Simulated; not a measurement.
# RbBH4: a line through an energy map

An exercise on one series of results from a longer session: the logs are not shown, and one member is left open.

Program: an electronic-structure code. Level of theory: DFT PBE, scalar-relativistic, plane waves, PAW. These are calculated values, not measurements.

16 further runs of the same task are left out: 16 set aside as unsound or not needed.

**The structure to begin with**

It takes space group F-43m (No. 216, cubic). Conventional cell: a = 7.030 Å, b = 7.030 Å, c = 7.030 Å, α = 90.00°, β = 90.00°, γ = 90.00°. Rb (site symmetry -43m) has 12 H at 2.98 Å as nearest neighbours. B (site symmetry -43m) has 4 H at 1.23 Å as nearest neighbours. H (site symmetry 3m) is surrounded by 1 B at 1.23 Å.

As a file:

```
Rb B H
1.0
     0.00000    3.51503    3.51503
     3.51503    0.00000    3.51503
     3.51503    3.51503    0.00000
Rb B H
1 1 4
Cartesian
  0.0000 0.0000 0.0000
  3.5150 3.5150 3.5150
  4.2258 4.2258 4.2258
  4.2258 2.8043 2.8043
  2.8043 2.8043 4.2258
  2.8043 4.2258 2.8043
```

It goes back to an entry of the Materials Project, which need not be the stable form.

This cell was relaxed beforehand with the same method: volume 14.48 Å³/atom, gap on the mesh 6.11 eV.

**What is varied**

The energy is mapped over volume and the cell's shape.

First coordinate, volume per atom: 7 values from 12.16 to 16.79 Å³. Second coordinate, c/a of the conventional cell: 7 values from 0.886 to 1.128.

Nothing else is relaxed (fractional coordinates fixed). Energies count from the relaxed crystal. Points are written as (first, second).

The first run:

input.yaml

```yaml
crystal:
  lattice:
    - [0.0, 3.2288410406, 3.361275287]
    - [3.361275287, 0.0, 3.361275287]
    - [3.361275287, 3.2288410406, 0.0]
  atoms:
    - { symbol: Rb, position: [0.0, 0.0, 0.0] }
    - { symbol: B, position: [0.5, 0.5, 0.5] }
    - { symbol: H, position: [0.6010972878, 0.6010972878, 0.6010972878] }
    - { symbol: H, position: [0.1967081367, 0.6010972878, 0.6010972878] }
    - { symbol: H, position: [0.6010972878, 0.6010972878, 0.1967081367] }
    - { symbol: H, position: [0.6010972878, 0.1967081367, 0.6010972878] }
basis:
  ecutwfc: 520.0
kpoints:
  mp_grid: { grid: [6, 6, 6] }
hamiltonian:
  xc: pbe
scf:
  occupations: { method: gaussian, width: 0.05 }
output:
  forces: true
  stress: true
  eigenvalues: true
```

Run with:

```bash
$ dft run input.yaml --threads 1 --pin off --max-ram 2048MiB --backend cpu --events-out ev --progress --plain --runs-dir out
```

Steps of the session up to this table: Grid point (12.16 Å³, 0.961); The run at (13.71 Å³, 0.961); Grid point (14.48 Å³, 0.961); Point (15.25 Å³, 0.961); The run at (16.02 Å³, 0.961); Grid point (16.79 Å³, 0.961).

One table of the session follows, with a row left open; its other results are not shown here.

| volume per atom (Å³) | energy (meV/atom) | slope (meV/atom per Å³) | pressure (GPa) | band gap on the k-mesh (eV) | largest force on an atom (eV/Å) |
| --- | --- | --- | --- | --- | --- |
| 12.16 | 51.2 | −48 | 7.7 | 5.90 | 1.46 |
| 12.93 | 22.1 | −28 | 4.5 | 5.90 | 0.90 |
| 13.71 | 6.6 | −13 | 2.0 | 5.88 | 0.42 |
| 14.48 | 1.8 | 0 | 0.1 | 5.87 | 0.10 |
| 15.25 | ? | ? | ? | ? | ? |
| 16.02 | 15.7 | 17 | −2.7 | 5.56 | 0.71 |
| 16.79 | 31.4 | 23 | −3.7 | 5.39 | 0.99 |

**Question.** Estimate the row for volume per atom (Å³) = 15.25.

Worked estimate for «energy (meV/atom)». A straight line through the neighbours (14.48, 1.8) and (16.02, 15.7) gives 1.8 + (15.7 − 1.8) × (15.25 − 14.48) / (16.02 − 14.48) = 8.8; a parabola fitted to 4 rows on both sides gives 5.3.

As computed: energy (meV/atom): 5.4; slope (meV/atom per Å³): 9; pressure (GPa): −1.5; band gap on the k-mesh (eV): 5.75; largest force on an atom (eV/Å): 0.39. In «energy (meV/atom)» the line misses by +3.4 and the parabola by -0.1.

Energies count from the relaxed crystal. Rows without a step come from runs not printed here or follow by symmetry. Slopes come from the forces (and the stress, where the cell changes), not from differences of energies.

**Reading.** The lowest point of the line is at 14.48 Å³, 1.8 meV/atom from the zero. Energies and slopes round the minimum, fitted together, put the minimum at 14.500 Å³, with a curvature of about 14 meV/atom per (Å³)². V·d²E/dV² there is about 32 GPa, a bulk modulus under this line's constraint. The well is lopsided: two grid steps out, the energy rises by 20.3 meV/atom towards smaller values and 13.9 meV/atom towards larger ones. The highest point computed, at 12.16 Å³, lies 49.4 meV/atom above the lowest. This is one cut through a surface in two coordinates; the map's lowest point lies off it.

Time and hardware: 8 timed runs behind this (inputs of 6 atoms) needed 4.5 s to 4.3 min of wall time each (median 5.5 s), on one thread of Arm Neoverse V1. For example: PBE single point (6 runs), 4.5 to 7.8 s each; PBE cell relaxation, 14 s. This isn't a like-for-like benchmark. The hosts were shared with other jobs. The program was a development build.
